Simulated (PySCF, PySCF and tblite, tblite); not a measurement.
# C4H7BrO2: conformers and averaged spectra

Aim: find the conformers of C4H7BrO2 (`BrC1COCOC1`), weigh them, and average their properties.

Programs: PySCF 2.14.0 with density-fitted response routines of our own, and tblite 0.8.0. All values are computed, except where a source is named. Atoms count from 0 throughout.

### 1 The molecule as given

14 atoms, charge 0, multiplicity 1; geometry from: MMFF94s geometry.

Bonds of the start (Å): Br0–C1 1.96, C1–C2 1.52, C1–C6 1.51, C1–H7 1.09, C2–H8 1.10, C2–H9 1.09, C2–O3 1.44, C4–H10 1.10, C4–H11 1.09, C4–O5 1.43, C6–H12 1.11, C6–H13 1.09, O3–C4 1.41, O5–C6 1.43.

### 2 GFN2-xTB relaxation, conformer 1

What the job is given:

```
{"job": {"xc": "GFN2-xTB", "basis": "xTB", "kind": "relax"}, "charge": 0, "multiplicity": 1}
Br     2.691000     0.648800     0.907400
C      1.159100    -0.062800    -0.078200
C      0.307200    -0.921800     0.850200
O     -0.880300    -1.335400     0.151800
C     -1.614500    -0.228800    -0.323800
O     -0.857900     0.533300    -1.265400
C      0.326800     1.062100    -0.656200
H      1.566000    -0.683300    -0.875400
H      0.007600    -0.381500     1.756600
H      0.835300    -1.815800     1.172600
H     -2.498500    -0.611500    -0.854100
H     -1.963400     0.401800     0.497600
H      0.028400     1.794900     0.118800
H      0.892300     1.599700    -1.424000
```

Launch:

```sh
$ OMP_NUM_THREADS=1 python ens_run.py task.json out
```

One launch serves the whole session.

What it wrote:

```text
step      E/eV     max force
  0    -662.60644    1.044
  1    -662.64358    0.346
  2    -662.65517    0.327
  3    -662.66682    0.266
  4    -662.67703    0.243
  5    -662.68080    0.127
  6    -662.68203    0.081
  7    -662.68279    0.064
  8    -662.68337    0.055
  9    -662.68372    0.043
 10    -662.68399    0.039
 11    -662.68399    0.039
 12    -662.68413    0.035
 13    -662.68446    0.030
 14    -662.68457    0.031
 15    -662.68481    0.036
 16    -662.68506    0.040
 17    -662.68539    0.042
 18    -662.68562    0.040
 19    -662.68577    0.034
 20    -662.68588    0.027
 21    -662.68598    0.026
 22    -662.68606    0.030
 23    -662.68612    0.029
 24    -662.68618    0.022
 25    -662.68623    0.021
 26    -662.68630    0.020
 27    -662.68636    0.028
 28    -662.68645    0.029
 29    -662.68656    0.035
 30    -662.68667    0.030
 31    -662.68674    0.016
 32    -662.68677    0.010
 33    -662.68678    0.009
 34    -662.68680    0.010
 35    -662.68681    0.008
 36    -662.68682    0.008
 37    -662.68683    0.007
 38    -662.68683    0.007
 39    -662.68684    0.005
 40    -662.68684    0.005
 41    -662.68684    0.005
 42    -662.68685    0.004
 43    -662.68685    0.005
 44    -662.68685    0.003
```

Gain 0.080 eV; displacement 0.05 Å root mean square.

GFN2-xTB relaxation, conformer 2:

What the job is given:

```
{"job": {"xc": "GFN2-xTB", "basis": "xTB", "kind": "relax"}, "charge": 0, "multiplicity": 1}
Br    -2.339100     0.480300     1.209100
C     -1.081600     0.406200    -0.296700
C      0.123000     1.299100     0.011600
O      0.987100     0.742700     0.973600
C      1.395200    -0.575800     0.619800
O      0.287300    -1.462700     0.508500
C     -0.626400    -1.034500    -0.497200
H     -1.640600     0.771100    -1.142400
H     -0.198400     2.282300     0.374300
H      0.687200     1.472300    -0.904200
H      1.962400    -0.555000    -0.327000
H      2.055300    -0.955000     1.397900
H     -1.480000    -1.729700    -0.477800
H     -0.132100    -1.141800    -1.471800
```

What it wrote:

```text
step      E/eV     max force
  0    -662.47446    0.975
  1    -662.51059    0.399
  2    -662.52400    0.347
  3    -662.53468    0.265
  4    -662.54270    0.227
  5    -662.54614    0.120
  6    -662.54771    0.075
  7    -662.54856    0.063
  8    -662.54907    0.052
  9    -662.54936    0.036
 10    -662.54936    0.036
 11    -662.54947    0.034
 12    -662.54979    0.031
 13    -662.54993    0.033
 14    -662.55035    0.051
 15    -662.55071    0.051
 16    -662.55116    0.047
 17    -662.55157    0.060
 18    -662.55202    0.064
 19    -662.55248    0.052
 20    -662.55291    0.053
 21    -662.55322    0.042
 22    -662.55340    0.033
 23    -662.55353    0.037
 24    -662.55365    0.036
 25    -662.55380    0.035
 26    -662.55399    0.038
 27    -662.55424    0.039
 28    -662.55448    0.038
 29    -662.55465    0.039
 30    -662.55474    0.024
 31    -662.55478    0.017
 32    -662.55481    0.013
 33    -662.55484    0.019
 34    -662.55486    0.015
 35    -662.55487    0.007
 36    -662.55488    0.005
 37    -662.55488    0.005
 38    -662.55488    0.005
 39    -662.55489    0.005
 40    -662.55489    0.005
 41    -662.55489    0.004
```

Relaxing gained 0.080 eV and moved the atoms by 0.07 Å on average (rms).

GFN2-xTB relaxation, conformer 3:

What the job is given:

```
{"job": {"xc": "GFN2-xTB", "basis": "xTB", "kind": "relax"}, "charge": 0, "multiplicity": 1}
Br     2.280000     0.101800     1.658400
C      1.203000    -0.018400     0.010300
C      0.319200    -1.254000     0.102400
O     -0.857500    -1.018200    -0.699900
C     -1.650800     0.020400    -0.125800
O     -0.900600     1.072400     0.466800
C      0.369900     1.238400    -0.176200
H      1.950400    -0.103200    -0.781100
H      0.005800    -1.505300     1.122400
H      0.827400    -2.127100    -0.297800
H     -2.271800     0.441500    -0.933300
H     -2.322000    -0.402300     0.626200
H      0.846900     2.129800     0.247300
H      0.199500     1.423900    -1.242000
```

What it wrote:

```text
step      E/eV     max force
  0    -662.36503    1.099
  1    -662.41416    0.350
  2    -662.43159    0.313
  3    -662.44424    0.325
  4    -662.45894    0.252
  5    -662.46424    0.154
  6    -662.46628    0.091
  7    -662.46734    0.069
  8    -662.46827    0.085
  9    -662.46876    0.056
 10    -662.46899    0.034
 11    -662.46899    0.034
 12    -662.46908    0.032
 13    -662.46941    0.027
 14    -662.46950    0.028
 15    -662.46971    0.028
 16    -662.46986    0.030
 17    -662.47006    0.032
 18    -662.47022    0.036
 19    -662.47039    0.039
 20    -662.47059    0.041
 21    -662.47084    0.041
 22    -662.47114    0.052
 23    -662.47145    0.044
 24    -662.47177    0.049
 25    -662.47208    0.048
 26    -662.47238    0.041
 27    -662.47266    0.057
 28    -662.47298    0.080
 29    -662.47339    0.094
 30    -662.47388    0.084
 31    -662.47433    0.059
 32    -662.47465    0.049
 33    -662.47492    0.057
 34    -662.47530    0.057
 35    -662.47590    0.098
 36    -662.47669    0.117
 37    -662.47747    0.088
 38    -662.47808    0.055
 39    -662.47854    0.060
 40    -662.47891    0.056
 41    -662.47918    0.043
 42    -662.47937    0.031
 43    -662.47956    0.040
 44    -662.47980    0.052
 45    -662.48005    0.051
 46    -662.48028    0.041
 47    -662.48042    0.039
 48    -662.48054    0.036
 49    -662.48067    0.034
 50    -662.48074    0.018
 51    -662.48078    0.015
 52    -662.48082    0.020
 53    -662.48086    0.023
 54    -662.48089    0.017
 55    -662.48092    0.014
 56    -662.48096    0.015
 57    -662.48099    0.022
 58    -662.48102    0.016
 59    -662.48104    0.010
 60    -662.48105    0.007
 61    -662.48105    0.009
 62    -662.48106    0.008
 63    -662.48106    0.004
```

Gain 0.116 eV; displacement 0.19 Å root mean square.

### 3 DFT optimisation, start 1: PBE0-D3(BJ)/def2-SVP

What the job is given:

```
{"job": {"kind": "geom", "xc": "PBE0", "basis": "def2-SVP", "d3": "d3bj", "grid": 1, "maxiter": 40}, "charge": 0, "multiplicity": 1}
Br     2.696332     0.623065     0.869564
C      1.159750    -0.077910    -0.083809
C      0.285623    -0.906713     0.854736
O     -0.869449    -1.325235     0.161215
C     -1.584109    -0.235959    -0.341401
O     -0.844444     0.531193    -1.243760
C      0.312259     1.065201    -0.637771
H      1.538055    -0.699336    -0.898157
H      0.006002    -0.300817     1.732247
H      0.793643    -1.812619     1.190678
H     -2.435534    -0.640207    -0.890667
H     -1.932225     0.403134     0.496706
H      0.033555     1.749918     0.179989
H      0.839865     1.625812    -1.411736
```

What it wrote:

```text
step      E/eV     max force
  0    -78370.35399   0.5213
  1    -78370.36710   0.0960
  2    -78370.36752   0.0085
```

Run time: 32 s. Hardware: 1 thread of Intel Xeon Platinum 8559C, shared host; peak memory 0.6 GiB.

Relaxing gained 0.014 eV and moved the atoms by 0.01 Å on average (rms).

### 4 DFT optimisation, start 2: PBE0-D3(BJ)/def2-SVP

What the job is given:

```
{"job": {"kind": "geom", "xc": "PBE0", "basis": "def2-SVP", "d3": "d3bj", "grid": 1, "maxiter": 40}, "charge": 0, "multiplicity": 1}
Br    -2.260647     0.441455     1.290759
C     -1.086057     0.403470    -0.272665
C      0.130805     1.290020    -0.019989
O      0.967989     0.731837     0.963476
C      1.354825    -0.566596     0.631809
O      0.277041    -1.441738     0.497257
C     -0.605297    -1.024866    -0.516328
H     -1.679337     0.771617    -1.110505
H     -0.156504     2.277300     0.346755
H      0.682034     1.402557    -0.970283
H      1.945955    -0.552724    -0.309008
H      1.962623    -0.937155     1.458467
H     -1.433067    -1.736612    -0.513670
H     -0.101040    -1.059038    -1.498241
```

What it wrote:

```text
step      E/eV     max force
  0    -78370.27048   0.5242
  1    -78370.28518   0.1117
  2    -78370.28663   0.0387
  3    -78370.28673   0.0211
```

Run time: 44 s. Hardware: 1 thread of Intel Xeon Platinum 8559C, shared host; peak memory 0.61 GiB.

Relaxing gained 0.016 eV and moved the atoms by 0.02 Å on average (rms).

### 5 DFT optimisation, start 3: PBE0-D3(BJ)/def2-SVP

What the job is given:

```
{"job": {"kind": "geom", "xc": "PBE0", "basis": "def2-SVP", "d3": "d3bj", "grid": 1, "maxiter": 40}, "charge": 0, "multiplicity": 1}
Br     2.535932     0.057626     1.404150
C      1.217713    -0.021489    -0.032500
C      0.301446    -1.229690     0.180931
O     -0.829579    -1.074325    -0.644342
C     -1.636191    -0.005890    -0.211679
O     -0.928177     0.964210     0.496792
C      0.326843     1.231361    -0.083131
H      1.794083    -0.122480    -0.953056
H      0.002512    -1.294503     1.236236
H      0.784200    -2.161096    -0.116547
H     -2.095457     0.412351    -1.122654
H     -2.421865    -0.358729     0.473157
H      0.749272     2.063055     0.482343
H      0.198591     1.539126    -1.131867
```

What it wrote:

```text
step      E/eV     max force
  0    -78370.09285   0.4501
  1    -78370.11046   0.1453
  2    -78370.10857   0.1034
  3    -78370.11221   0.0417
  4    -78370.11273   0.0041
```

Run time: 60 s. Hardware: 1 thread of Intel Xeon Platinum 8559C, shared host; peak memory 0.6 GiB.

Gain 0.020 eV; displacement 0.06 Å root mean square.

### 6 Shieldings, conformer 1: PBE0/pcSseg-1

What the job is given:

```
{"job": {"xc": "PBE0", "basis": "pcSseg-1", "kind": "nmr", "pop": true}, "charge": 0, "multiplicity": 1}
Br     2.679150     0.632572     0.879090
C      1.147398    -0.073263    -0.077468
C      0.280691    -0.915486     0.848415
O     -0.870441    -1.323508     0.153122
C     -1.583684    -0.236290    -0.342866
O     -0.843150     0.519792    -1.246463
C      0.306822     1.060735    -0.647545
H      1.542717    -0.694871    -0.892342
H      0.012124    -0.314534     1.741581
H      0.808595    -1.817572     1.186583
H     -2.454195    -0.632434    -0.881217
H     -1.917577     0.410215     0.501466
H      0.035828     1.759975     0.170373
H      0.855046     1.624195    -1.414894
```

What it wrote:

```text
coarse grid: 55720 points
cycle   1  E = -2880.1789655685  dE = -1.190e-01  |g| = 9.776e-01  |ddm| = 3.391e+00
cycle   2  E = -2880.0845901358  dE =  9.438e-02  |g| = 1.078e+00  |ddm| = 1.319e+00
cycle   3  E = -2880.2662211642  dE = -1.816e-01  |g| = 2.308e-01  |ddm| = 1.008e+00
cycle   4  E = -2880.2751238044  dE = -8.903e-03  |g| = 3.520e-02  |ddm| = 1.708e-01
cycle   5  E = -2880.2752256527  dE = -1.018e-04  |g| = 1.235e-02  |ddm| = 3.164e-02
cycle   6  E = -2880.2752588946  dE = -3.324e-05  |g| = 3.149e-03  |ddm| = 1.439e-02
cycle   7  E = -2880.2752612127  dE = -2.318e-06  |g| = 8.487e-04  |ddm| = 3.605e-03
final grid: 117928 points
cycle   8  E = -2880.2752775558  dE =  2.241e-09  |g| = 1.006e-03  |ddm| = 2.400e-03
cycle   9  E = -2880.2752773569  dE =  1.989e-07  |g| = 1.335e-03  |ddm| = 2.058e-03
cycle  10  E = -2880.2752777940  dE = -4.371e-07  |g| = 1.546e-04  |ddm| = 1.266e-03
cycle  11  E = -2880.2752777984  dE = -4.390e-09  |g| = 1.125e-05  |ddm| = 1.384e-04
cycle  12  E = -2880.2752777984  dE = -1.819e-11  |g| = 6.300e-06  |ddm| = 1.956e-05
converged SCF energy = -2880.2752777984

GIAO shielding tensors (ppm)
atom      isotropic    diamagn.    paramagn.     s11        s22        s33       span
  0 Br    2307.111    3121.828    -814.718   1905.565   1993.908   3021.860   1116.294
  1 C      134.313     248.142    -113.830    103.819    129.361    169.758     65.939
  2 C      110.067     244.372    -134.305     82.608     95.334    152.260     69.652
  3 O      238.702     395.775    -157.073    163.131    249.967    303.008    139.877
  4 C       89.771     242.887    -153.115     69.722     90.807    108.786     39.064
  5 O      238.572     395.792    -157.219    163.066    249.741    302.911    139.845
  6 C      110.001     244.436    -134.435     82.513     95.259    152.233     69.720
  7 H       27.516      29.707      -2.190     22.082     27.632     32.835     10.753
  8 H       28.020      29.227      -1.207     23.130     30.338     30.592      7.462
  9 H       27.165      28.408      -1.243     22.071     28.323     31.101      9.030
 10 H       26.381      27.253      -0.872     22.174     25.056     31.913      9.739
 11 H       26.905      28.873      -1.968     22.415     26.361     31.940      9.526
 12 H       28.023      29.240      -1.216     23.150     30.325     30.594      7.444
 13 H       27.165      28.422      -1.258     22.068     28.334     31.093      9.026
```

Run time: 25 s. Hardware: 1 thread of Intel Xeon Platinum 8559C, shared host; peak memory 1 GiB.

In short: HOMO -7.88 eV, LUMO -0.06 eV; dipole 0.84 D.

### 7 Single-point energy, conformer 1: PBE0/def2-TZVP

The job, as its differences from that of step 6:

```diff
@@ -1,2 +1,2 @@
-{"job": {"xc": "PBE0", "basis": "pcSseg-1", "kind": "nmr", "pop": true}, "charge": 0, "multiplicity": 1}
+{"job": {"xc": "PBE0", "basis": "def2-TZVP", "kind": "sp"}, "charge": 0, "multiplicity": 1}
 Br     2.679150     0.632572     0.879090
```

What it wrote:

```text
coarse grid: 55720 points
cycle   1  E = -2880.6090234402  dE =  2.171e-02  |g| = 7.690e-01  |ddm| = 2.934e+00
cycle   2  E = -2880.4937169944  dE =  1.153e-01  |g| = 1.103e+00  |ddm| = 1.354e+00
cycle   3  E = -2880.7012662136  dE = -2.075e-01  |g| = 1.037e-01  |ddm| = 9.659e-01
cycle   4  E = -2880.7030363651  dE = -1.770e-03  |g| = 2.307e-02  |ddm| = 9.671e-02
cycle   5  E = -2880.7031142194  dE = -7.785e-05  |g| = 1.193e-02  |ddm| = 2.688e-02
cycle   6  E = -2880.7031473754  dE = -3.316e-05  |g| = 2.212e-03  |ddm| = 1.037e-02
cycle   7  E = -2880.7031485284  dE = -1.153e-06  |g| = 7.174e-04  |ddm| = 2.866e-03
final grid: 117928 points
cycle   8  E = -2880.7031468604  dE = -7.896e-08  |g| = 9.604e-04  |ddm| = 7.253e-03
cycle   9  E = -2880.7031466218  dE =  2.386e-07  |g| = 1.385e-03  |ddm| = 2.214e-03
cycle  10  E = -2880.7031470709  dE = -4.491e-07  |g| = 1.051e-04  |ddm| = 1.310e-03
cycle  11  E = -2880.7031470735  dE = -2.591e-09  |g| = 1.070e-05  |ddm| = 8.928e-05
cycle  12  E = -2880.7031470735  dE = -4.275e-11  |g| = 6.676e-06  |ddm| = 3.147e-05
converged SCF energy = -2880.7031470735
```

Run time: 23 s. Hardware: 1 thread of Intel Xeon Platinum 8559C, shared host; peak memory 1.2 GiB.

In short: HOMO -7.86 eV, LUMO -0.07 eV; dipole 0.84 D.

### 8 Shieldings, conformer 2: PBE0/pcSseg-1

What the job is given:

```
{"job": {"xc": "PBE0", "basis": "pcSseg-1", "kind": "nmr", "pop": false}, "charge": 0, "multiplicity": 1}
Br    -2.293639     0.456222     1.272074
C     -1.081231     0.398719    -0.257488
C      0.131387     1.282722    -0.004653
O      0.971010     0.725348     0.966317
C      1.358589    -0.567706     0.631947
O      0.283386    -1.440026     0.500432
C     -0.602832    -1.025568    -0.499925
H     -1.664423     0.767192    -1.112160
H     -0.161042     2.283754     0.338190
H      0.672849     1.391855    -0.970132
H      1.941214    -0.547951    -0.319425
H      1.987600    -0.942926     1.448981
H     -1.439597    -1.735788    -0.522536
H     -0.103948    -1.046321    -1.493787
```

What it wrote:

```text
coarse grid: 55720 points
cycle   1  E = -2880.1680100036  dE = -1.022e-01  |g| = 9.867e-01  |ddm| = 3.363e+00
cycle   2  E = -2880.0676060855  dE =  1.004e-01  |g| = 1.099e+00  |ddm| = 1.447e+00
cycle   3  E = -2880.2625644100  dE = -1.950e-01  |g| = 2.381e-01  |ddm| = 1.065e+00
cycle   4  E = -2880.2716171198  dE = -9.053e-03  |g| = 4.717e-02  |ddm| = 1.693e-01
cycle   5  E = -2880.2718459728  dE = -2.289e-04  |g| = 1.684e-02  |ddm| = 4.869e-02
cycle   6  E = -2880.2719147820  dE = -6.881e-05  |g| = 3.164e-03  |ddm| = 1.869e-02
cycle   7  E = -2880.2719168516  dE = -2.070e-06  |g| = 7.153e-04  |ddm| = 3.251e-03
final grid: 117928 points
cycle   8  E = -2880.2718766270  dE = -6.945e-08  |g| = 7.995e-04  |ddm| = 2.446e-03
cycle   9  E = -2880.2718765834  dE =  4.363e-08  |g| = 9.153e-04  |ddm| = 1.534e-03
cycle  10  E = -2880.2718767538  dE = -1.704e-07  |g| = 1.017e-04  |ddm| = 8.060e-04
cycle  11  E = -2880.2718767559  dE = -2.105e-09  |g| = 1.294e-05  |ddm| = 1.089e-04
cycle  12  E = -2880.2718767559  dE = -3.729e-11  |g| = 5.328e-06  |ddm| = 1.492e-05
converged SCF energy = -2880.2718767559

GIAO shielding tensors (ppm)
atom      isotropic    diamagn.    paramagn.     s11        s22        s33       span
  0 Br    2179.102    3122.240    -943.137   1480.043   2057.593   2999.672   1519.629
  1 C      128.453     248.131    -119.678     97.352    125.542    162.465     65.113
  2 C      110.876     243.649    -132.773     93.047    109.151    130.431     37.384
  3 O      272.302     394.344    -122.043    192.536    288.969    335.400    142.864
  4 C       89.409     242.075    -152.667     67.457     90.690    110.079     42.622
  5 O      272.356     394.342    -121.986    192.506    289.245    335.316    142.810
  6 C      110.897     243.635    -132.737     93.140    109.158    130.393     37.253
  7 H       27.923      30.180      -2.257     21.289     27.407     35.074     13.784
  8 H       27.250      28.351      -1.101     23.100     26.490     32.160      9.060
  9 H       27.518      29.235      -1.717     23.345     26.585     32.625      9.280
 10 H       26.834      28.596      -1.762     21.588     26.673     32.241     10.653
 11 H       26.212      26.916      -0.703     21.993     25.010     31.633      9.640
 12 H       27.249      28.349      -1.100     23.098     26.495     32.155      9.058
 13 H       27.516      29.232      -1.716     23.335     26.588     32.624      9.289
```

Run time: 23 s. Hardware: 1 thread of Intel Xeon Platinum 8559C, shared host; peak memory 1.1 GiB.

Key values: HOMO -7.70 eV, LUMO 0.01 eV; dipole 3.25 D.

### 9 Single-point energy, conformer 2: PBE0/def2-TZVP

The job, as its differences from that of step 8:

```diff
@@ -1,2 +1,2 @@
-{"job": {"xc": "PBE0", "basis": "pcSseg-1", "kind": "nmr", "pop": false}, "charge": 0, "multiplicity": 1}
+{"job": {"xc": "PBE0", "basis": "def2-TZVP", "kind": "sp"}, "charge": 0, "multiplicity": 1}
 Br    -2.293639     0.456222     1.272074
```

What it wrote:

```text
coarse grid: 55720 points
cycle   1  E = -2880.5966689907  dE =  3.938e-02  |g| = 7.859e-01  |ddm| = 2.899e+00
cycle   2  E = -2880.4702979326  dE =  1.264e-01  |g| = 1.139e+00  |ddm| = 1.547e+00
cycle   3  E = -2880.6973309572  dE = -2.270e-01  |g| = 1.100e-01  |ddm| = 1.064e+00
cycle   4  E = -2880.6990003510  dE = -1.669e-03  |g| = 3.246e-02  |ddm| = 8.776e-02
cycle   5  E = -2880.6991525945  dE = -1.522e-04  |g| = 1.545e-02  |ddm| = 3.513e-02
cycle   6  E = -2880.6992111468  dE = -5.855e-05  |g| = 2.304e-03  |ddm| = 1.405e-02
cycle   7  E = -2880.6992123315  dE = -1.185e-06  |g| = 5.754e-04  |ddm| = 2.724e-03
final grid: 117928 points
cycle   8  E = -2880.6991839286  dE = -1.527e-07  |g| = 6.869e-04  |ddm| = 5.478e-03
cycle   9  E = -2880.6991838807  dE =  4.787e-08  |g| = 8.277e-04  |ddm| = 1.598e-03
cycle  10  E = -2880.6991840375  dE = -1.568e-07  |g| = 6.022e-05  |ddm| = 8.003e-04
cycle  11  E = -2880.6991840383  dE = -8.076e-10  |g| = 1.656e-05  |ddm| = 6.939e-05
converged SCF energy = -2880.6991840383
```

It took 23 s on 1 thread of Intel Xeon Platinum 8559C, shared host; peak memory 1.2 GiB.

Key values: HOMO -7.70 eV, LUMO 0.01 eV; dipole 3.18 D.

[end of part 1 of 2]
